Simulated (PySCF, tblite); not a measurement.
# C₆H₁₄BN: geometry, infrared bands and NMR shifts

What infrared bands and NMR shifts should C₆H₁₄BN (`[BH3-][N@@+]1(C)CCC(=C)C1`) show?

Programs: tblite 0.8.0 and PySCF 2.14.0, with density-fitted response routines of our own. Each step states its level of theory. These are calculated values for one molecule in the gas phase, unless marked as measured. Atoms are numbered from 0 throughout.

**1. The molecule as given**

22 atoms, charge 0, multiplicity 1; geometry from: force field or distance geometry start.

Bonds of the start (Å): B0–N1 1.52, N1–C2 1.45, N1–C3 1.44, C3–C4 1.51, C4–C5 1.47, C5–C6 1.33, C5–C7 1.49, C7–N1 1.45, B0–H8 1.18, B0–H9 1.19, B0–H10 1.19, C2–H11 1.09, C2–H12 1.13, C2–H13 1.11, C3–H14 1.11, C3–H15 1.10, C4–H16 1.11, C4–H17 1.10, C6–H18 1.10, C6–H19 1.07, C7–H20 1.10, C7–H21 1.11.

**2. Relaxing the molecule with GFN2-xTB**

The job: settings as JSON, then the geometry in Å.

```
{"job": {"kind": "relax", "xc": "GFN2-xTB", "basis": "xTB"}, "charge": 0, "multiplicity": 1}
B     -1.590000     1.222400    -0.444200
N     -0.749400     0.093000     0.124200
C     -1.522000    -0.545200     1.165600
C     -0.405000    -0.869800    -0.884400
C      1.070100    -1.181000    -0.761600
C      1.592000    -0.007600    -0.042600
C      2.877800     0.330100    -0.012700
C      0.468100     0.699500     0.627300
H     -1.039700     1.732200    -1.353800
H     -2.645000     0.809600    -0.823400
H     -1.799500     2.059200     0.381000
H     -0.872800    -1.061700     1.875800
H     -2.244100    -1.247800     0.652000
H     -2.181100     0.195500     1.675500
H     -0.578900    -0.437500    -1.894600
H     -1.036000    -1.766700    -0.766000
H      1.492400    -1.197200    -1.784200
H      1.234000    -2.136800    -0.248100
H      3.193200     1.210800     0.557000
H      3.635000    -0.232000    -0.508300
H      0.574100     0.581800     1.715800
H      0.516400     1.768500     0.348200
```

On the command line:

```
$ OMP_NUM_THREADS=1 python probes_run.py task.json out
```

The driver reads the jobs from task.json and runs them one after another.

The program printed:

```text
step      E/eV     max force
  0    -656.19707    2.574
  1    -656.41131    1.415
  2    -656.48859    1.013
  3    -656.54559    0.497
  4    -656.58610    0.305
  5    -656.60097    0.268
  6    -656.61235    0.252
  7    -656.62445    0.243
  8    -656.63401    0.191
  9    -656.64064    0.151
 10    -656.64463    0.130
 11    -656.64810    0.142
 12    -656.65272    0.167
 13    -656.65862    0.181
 14    -656.66488    0.168
 15    -656.67044    0.209
 16    -656.67531    0.205
 17    -656.68046    0.157
 18    -656.68736    0.188
 19    -656.69544    0.202
 20    -656.70228    0.173
 21    -656.70749    0.170
 22    -656.71227    0.155
 23    -656.71724    0.140
 24    -656.72196    0.154
 25    -656.72598    0.135
 26    -656.72895    0.158
 27    -656.73177    0.138
 28    -656.73493    0.144
 29    -656.74145    0.181
 30    -656.74550    0.164
 31    -656.74940    0.117
 32    -656.75139    0.084
 33    -656.75310    0.087
 34    -656.75501    0.125
 35    -656.75716    0.133
 36    -656.75936    0.148
 37    -656.76159    0.119
 38    -656.76391    0.118
 39    -656.76596    0.118
 40    -656.76795    0.105
 41    -656.76983    0.107
 42    -656.77208    0.108
 43    -656.77462    0.145
 44    -656.77691    0.123
 45    -656.77860    0.123
 46    -656.78009    0.098
 47    -656.78162    0.103
 48    -656.78313    0.096
 49    -656.78440    0.076
 50    -656.78566    0.083
 51    -656.78733    0.116
 52    -656.78952    0.158
 53    -656.79173    0.129
 54    -656.79352    0.087
 55    -656.79511    0.088
 56    -656.79698    0.096
 57    -656.79920    0.113
 58    -656.80153    0.108
 59    -656.80365    0.106
 60    -656.80552    0.087
 61    -656.80726    0.098
 62    -656.80886    0.074
 63    -656.81029    0.076
 64    -656.81144    0.074
 65    -656.81241    0.069
 66    -656.81328    0.083
 67    -656.81425    0.083
 68    -656.81534    0.075
 69    -656.81640    0.065
 70    -656.81722    0.067
 71    -656.81816    0.076
 72    -656.81949    0.098
 73    -656.82158    0.107
 74    -656.82414    0.114
 75    -656.82650    0.088
 76    -656.82820    0.092
 77    -656.82974    0.096
 78    -656.83125    0.091
 79    -656.83298    0.083
 80    -656.83394    0.086
 81    -656.83490    0.084
 82    -656.83599    0.076
 83    -656.83764    0.086
 84    -656.83939    0.095
 85    -656.84110    0.098
 86    -656.84297    0.117
 87    -656.84513    0.124
 88    -656.84791    0.119
 89    -656.85084    0.194
 90    -656.85381    0.103
 91    -656.85580    0.079
 92    -656.85711    0.066
 93    -656.85820    0.094
 94    -656.85943    0.082
 95    -656.86021    0.070
 96    -656.86077    0.050
 97    -656.86126    0.051
 98    -656.86188    0.050
 99    -656.86237    0.045
100    -656.86289    0.045
101    -656.86348    0.051
102    -656.86414    0.062
103    -656.86467    0.050
104    -656.86503    0.036
105    -656.86530    0.032
106    -656.86554    0.035
107    -656.86570    0.018
108    -656.86579    0.018
109    -656.86584    0.014
110    -656.86589    0.014
111    -656.86593    0.017
112    -656.86596    0.010
```

Along the way: (not every step is listed)

```
step  energy from step 0 (eV)  largest force (eV/Å)
   0                   0.0000                2.5737
   1                  -0.2142                1.4147
   2                  -0.2915                1.0130
   3                  -0.3485                0.4969
   4                  -0.3890                0.3046
   5                  -0.4039                0.2681
   6                  -0.4153                0.2524
   7                  -0.4274                0.2430
   8                  -0.4369                0.1913
  17                  -0.4834                0.1568
  26                  -0.5319                0.1576
  35                  -0.5601                0.1332
  44                  -0.5798                0.1228
  53                  -0.5947                0.1288
  62                  -0.6118                0.0741
  71                  -0.6211                0.0755
  80                  -0.6369                0.0859
  89                  -0.6538                0.1941
  98                  -0.6648                0.0503
 107                  -0.6686                0.0184
 108                  -0.6687                0.0180
 109                  -0.6688                0.0141
 110                  -0.6688                0.0141
 111                  -0.6689                0.0171
 112                  -0.6689                0.0100
```

Close pairs (by a distance rule), those that changed most:

```
  bond  before (Å)  after (Å)  change (Å)
 B0–N1       1.518      1.638      +0.120
C2–H12       1.131      1.088      -0.043
 C4–C5       1.472      1.507      +0.035
 N1–C3       1.436      1.469      +0.032
C2–H13       1.115      1.088      -0.027
C3–H14       1.112      1.091      -0.022
 C3–C4       1.513      1.532      +0.019
C6–H18       1.095      1.076      -0.019
```

The end geometry stands in the next job.

**3. Vibrational analysis with GFN2-xTB**

The job: settings as JSON, then the geometry in Å.

```
{"job": {"kind": "ir", "xc": "GFN2-xTB", "basis": "xTB"}, "charge": 0, "multiplicity": 1}
B     -1.989245     1.212678    -0.377334
N     -0.761537     0.198823     0.009282
C     -1.132588    -0.578228     1.188371
C     -0.411325    -0.688006    -1.107705
C      1.019230    -1.164293    -0.837962
C      1.591510    -0.065931     0.020006
C      2.825111     0.013270     0.482004
C      0.487193     0.926319     0.261009
H     -1.639739     1.799150    -1.357870
H     -2.942133     0.524201    -0.575580
H     -2.128436     1.938349     0.558766
H     -0.318394    -1.228545     1.515002
H     -2.011401    -1.176654     0.959663
H     -1.393731     0.105397     1.992972
H     -0.450854    -0.092557    -2.020729
H     -1.136024    -1.495756    -1.192696
H      1.585860    -1.291135    -1.760206
H      1.039747    -2.119588    -0.308441
H      3.144759     0.833810     1.100883
H      3.565118    -0.733626     0.251341
H      0.494794     1.358234     1.260681
H      0.551675     1.743474    -0.463093
```

The program printed:

```text
mode    cm-1     km/mol
  1      74.8      4.41
  2     175.9      4.70
  3     199.5      7.26
  4     228.1      4.29
  5     275.1      4.70
  6     324.1      6.83
  7     356.0      0.71
  8     402.8      3.95
  9     431.5      1.75
 10     441.0      0.42
 11     499.7      3.96
 12     591.2      1.80
 13     682.8      0.01
 14     749.2     18.67
 15     843.5      9.64
 16     883.8     29.51
 17     895.9     27.24
 18     899.9     18.40
 19     905.5     33.26
 20     919.0     27.26
 21     947.7      3.40
 22     969.6      4.35
 23    1018.5      1.62
 24    1035.9     11.04
 25    1054.9     10.68
 26    1069.4      7.82
 27    1128.2      2.78
 28    1142.6     44.62
 29    1170.8    173.77
 30    1177.1     18.40
 31    1236.2     25.66
 32    1243.5      1.51
 33    1256.4     48.56
 34    1265.1      5.12
 35    1267.5      8.33
 36    1274.8     25.57
 37    1297.5      2.21
 38    1310.9      1.45
 39    1410.1      1.36
 40    1413.2      1.11
 41    1452.9      9.30
 42    1465.8      1.79
 43    1469.6      1.73
 44    1486.5      4.21
 45    1495.2     14.79
 46    1746.0     21.20
 47    2412.9    309.41
 48    2435.3    300.98
 49    2459.3    161.48
 50    2956.5      5.08
 51    2963.7     15.10
 52    2978.3     43.35
 53    2998.1     21.72
 54    3005.9     16.91
 55    3012.5     16.06
 56    3020.3     25.06
 57    3038.2     19.33
 58    3044.6     15.76
 59    3110.3     16.08
 60    3135.2     32.01
```

The strongest bands and the atoms that carry them (share of the mass-weighted mode):

```
cm⁻¹  km/mol                                 atoms
 906    33.3   H8 40 %, H10 13 %, B0 13 %, H9 11 %
1143    44.6  H11 18 %, N1 13 %, C2 11 %, H15 10 %
1171   173.8            H9 23 %, H10 22 %, H8 18 %
1256    48.6                     H10 37 %, H9 27 %
2413   309.4                               H8 79 %
2435   301.0                     H10 50 %, H9 40 %
2459   161.5            H9 49 %, H10 35 %, H8 14 %
2978    43.4                              H11 91 %
```

**4. Nuclear shieldings: PBE0/pcSseg-1**

Same as in step 3 but for these lines:

```diff
@@ -1,2 +1,2 @@
-{"job": {"kind": "ir", "xc": "GFN2-xTB", "basis": "xTB"}, "charge": 0, "multiplicity": 1}
+{"job": {"kind": "nmr", "xc": "PBE0", "basis": "pcSseg-1"}, "charge": 0, "multiplicity": 1}
 B     -1.989245     1.212678    -0.377334
```

With the program's defaults for keys left out, this is: GIAO PBE0/pcSseg-1 NMR shielding, non-relativistic, gas phase.

The program printed:

```text
coarse grid: 17344 points
cycle   1  E = -316.0863213376  dE =  9.985e-01  |g| = 4.864e-01  |ddm| = 4.042e+00
cycle   2  E = -316.0901986393  dE = -3.877e-03  |g| = 5.161e-01  |ddm| = 9.965e-01
cycle   3  E = -316.1532262502  dE = -6.303e-02  |g| = 1.065e-01  |ddm| = 4.632e-01
cycle   4  E = -316.1556814065  dE = -2.455e-03  |g| = 3.772e-02  |ddm| = 1.318e-01
cycle   5  E = -316.1560271029  dE = -3.457e-04  |g| = 1.047e-02  |ddm| = 4.249e-02
cycle   6  E = -316.1560499866  dE = -2.288e-05  |g| = 3.036e-03  |ddm| = 1.031e-02
cycle   7  E = -316.1560521113  dE = -2.125e-06  |g| = 4.715e-04  |ddm| = 2.810e-03
final grid: 164656 points
cycle   8  E = -316.2030513378  dE = -7.329e-05  |g| = 9.255e-03  |ddm| = 4.662e-02
cycle   9  E = -316.2030478913  dE =  3.446e-06  |g| = 1.003e-02  |ddm| = 1.838e-02
cycle  10  E = -316.2030741411  dE = -2.625e-05  |g| = 1.706e-03  |ddm| = 1.062e-02
cycle  11  E = -316.2030748069  dE = -6.658e-07  |g| = 3.434e-04  |ddm| = 1.681e-03
cycle  12  E = -316.2030748335  dE = -2.656e-08  |g| = 1.020e-04  |ddm| = 3.229e-04
cycle  13  E = -316.2030748359  dE = -2.441e-09  |g| = 2.931e-05  |ddm| = 1.052e-04
cycle  14  E = -316.2030748361  dE = -1.622e-10  |g| = 9.155e-06  |ddm| = 2.630e-05
converged SCF energy = -316.2030748361

GIAO shielding tensors (ppm)
atom      isotropic    diamagn.    paramagn.     s11        s22        s33       span
  0 B      114.708     188.184     -73.476     87.764    101.879    154.481     66.717
  1 N      193.577     322.564    -128.987    154.178    204.906    221.646     67.468
  2 C      138.598     249.436    -110.838    102.672    127.656    185.467     82.795
  3 C      124.161     248.897    -124.736     87.462    113.279    171.741     84.278
  4 C      154.116     249.666     -95.550    128.031    155.462    178.854     50.823
  5 C       31.763     264.409    -232.646    -76.468     45.533    126.223    202.691
  6 C       71.550     249.586    -178.036    -41.312     89.760    166.202    207.514
  7 C      116.921     248.622    -131.700     84.501    110.031    156.232     71.731
  8 H       29.828      31.190      -1.361     26.751     27.035     35.699      8.948
  9 H       29.533      30.901      -1.368     26.336     27.033     35.231      8.894
 10 H       29.539      31.008      -1.469     26.435     26.925     35.257      8.822
 11 H       29.322      31.874      -2.552     24.487     27.996     35.483     10.996
 12 H       29.227      30.704      -1.477     25.610     26.436     35.636     10.025
 13 H       29.050      30.809      -1.759     25.375     26.450     35.324      9.950
 14 H       28.250      31.515      -3.265     22.627     28.570     33.552     10.925
 15 H       28.791      31.700      -2.910     24.676     27.581     34.115      9.439
 16 H       29.033      30.052      -1.019     24.634     27.218     35.248     10.614
 17 H       28.981      31.122      -2.141     25.222     27.328     34.394      9.172
 18 H       26.197      30.359      -4.162     22.779     24.608     31.205      8.426
 19 H       26.235      29.391      -3.156     22.850     24.655     31.200      8.350
 20 H       28.404      33.215      -4.811     24.637     27.788     32.788      8.151
 21 H       27.699      31.498      -3.799     22.627     28.097     32.372      9.745
```

It took 73 s on 1 thread of Arm Neoverse N1, shared host; peak memory 1 GiB.

Shifts follow as δ = σ(reference) − σ, with reference shieldings (ppm) from runs at the same level and on the same kind of geometry: 1H TMS 31.72, 13C TMS 186.9, 15N NH3 267.7, 11B BF3·OEt2 100.1. The references are single molecules in the gas phase, so shifts against H2O, NH3, PH3, H3PO4 or CFCl3 are not on the usual liquid scales and can be off by tens of ppm. Atoms listed in one row are averaged.

```
        atoms                                 environment  σ (ppm)  δ (ppm)  δ scaled to CDCl3
           C5             fully substituted alkene carbon     31.8    155.2              149.5
           C6                        terminal =CH2 carbon     71.6    115.4              110.7
           C7                 allylic sp3 CH2 bonded to N    116.9     70.0               66.4
           C3                         sp3 CH2 bonded to N    124.2     62.8               59.3
           C2                   methyl carbon bonded to N    138.6     48.3               45.3
           C4                             allylic sp3 CH2    154.1     32.8               30.1
          H18          hydrogen on a terminal =CH2 carbon    26.20     5.52               5.31
          H19          hydrogen on a terminal =CH2 carbon    26.23     5.48               5.27
          H21  hydrogen on an allylic sp3 CH2 bonded to N    27.70     4.02               3.89
          H14          hydrogen on an sp3 CH2 bonded to N    28.25     3.47               3.37
          H20  hydrogen on an allylic sp3 CH2 bonded to N    28.40     3.31               3.23
          H15          hydrogen on an sp3 CH2 bonded to N    28.79     2.93               2.86
          H17              hydrogen on an allylic sp3 CH2    28.98     2.74               2.68
          H16              hydrogen on an allylic sp3 CH2    29.03     2.68               2.64
H11, H12, H13     hydrogen on a methyl carbon bonded to N    29.20     2.52               2.48
  H8, H9, H10             hydrogen on a boron bonded to N    29.63     2.08                  –
           B0                      boron bonded to N, 3 H    114.7    -14.6                  –
           N1            donor nitrogen of a Lewis adduct    193.6     74.2                  –
```

The scaled column applies a straight-line fit of computed shieldings to shifts measured in CDCl3 (root-mean-square error 0.16 ppm for H, 1.9 ppm for C).

The run also stored atomic charges by several schemes (e):

```
atoms  Mulliken    IAO  Hirshfeld  ESP fit
   B0     -0.04  -0.41      -0.10    -0.16
   N1     -0.69  -0.01       0.05     0.25
   C2     -0.07  -0.31      -0.05    -0.46
   C3     -0.01  -0.16       0.00    -0.16
   C4     -0.11  -0.29      -0.07    -0.15
   C5     -0.47   0.01       0.01     0.27
   C6     -0.04  -0.34      -0.11    -0.66
   C7      0.13  -0.17      -0.01    -0.29
```

Mayer bond orders: B0–N1 0.58, N1–C2 0.90, N1–C3 0.89, C3–C4 1.03, C4–C5 0.99, C5–C6 2.04, C5–C7 0.99, C7–N1 0.88.

Ring of atoms N1, C3, C4, C5, C7: NICS(0) -4.4, NICS(1) -3.5, NICS(1)zz -5.4 ppm (means of both faces).

**5. Results**

| quantity | value |
| --- | --- |
| strongest single infrared mode (GFN2-xTB) | 2413 cm⁻¹, 309 km/mol |
| zero-point energy (GFN2-xTB) | 120.3 kcal/mol |
| 13C shifts against TMS (PBE0/pcSseg-1) | 155.2, 115.4, 70.0, 62.8, 48.3, 32.8 ppm |
| 1H shifts against TMS (PBE0/pcSseg-1, means over atoms taken as alike) | 5.52, 5.48, 4.02, 3.47, 3.31, 2.93, 2.74, 2.68, 2.52, 2.08 ppm |
| 11B shifts against BF3·OEt2 (PBE0/pcSseg-1) | -14.6 ppm |
| 15N shifts against NH3 (PBE0/pcSseg-1) | 74.2 ppm |

**Reading.** Relaxing lowered the energy by 0.669 eV in 112 steps; the close pair that moved most is B0–N1, from 1.518 to 1.638 Å. All 60 modes are real, so the xTB geometry is a minimum. The strongest single mode, at 2413 cm⁻¹, moves mainly H8. GFN2-xTB is a fitted tight-binding method: band positions and strengths are rough. Its intensities can rank the bands wrongly. C5 (fully substituted alkene carbon) lies farthest downfield among carbon, at 155.2 ppm; an sp2 carbon of a C=C bond.
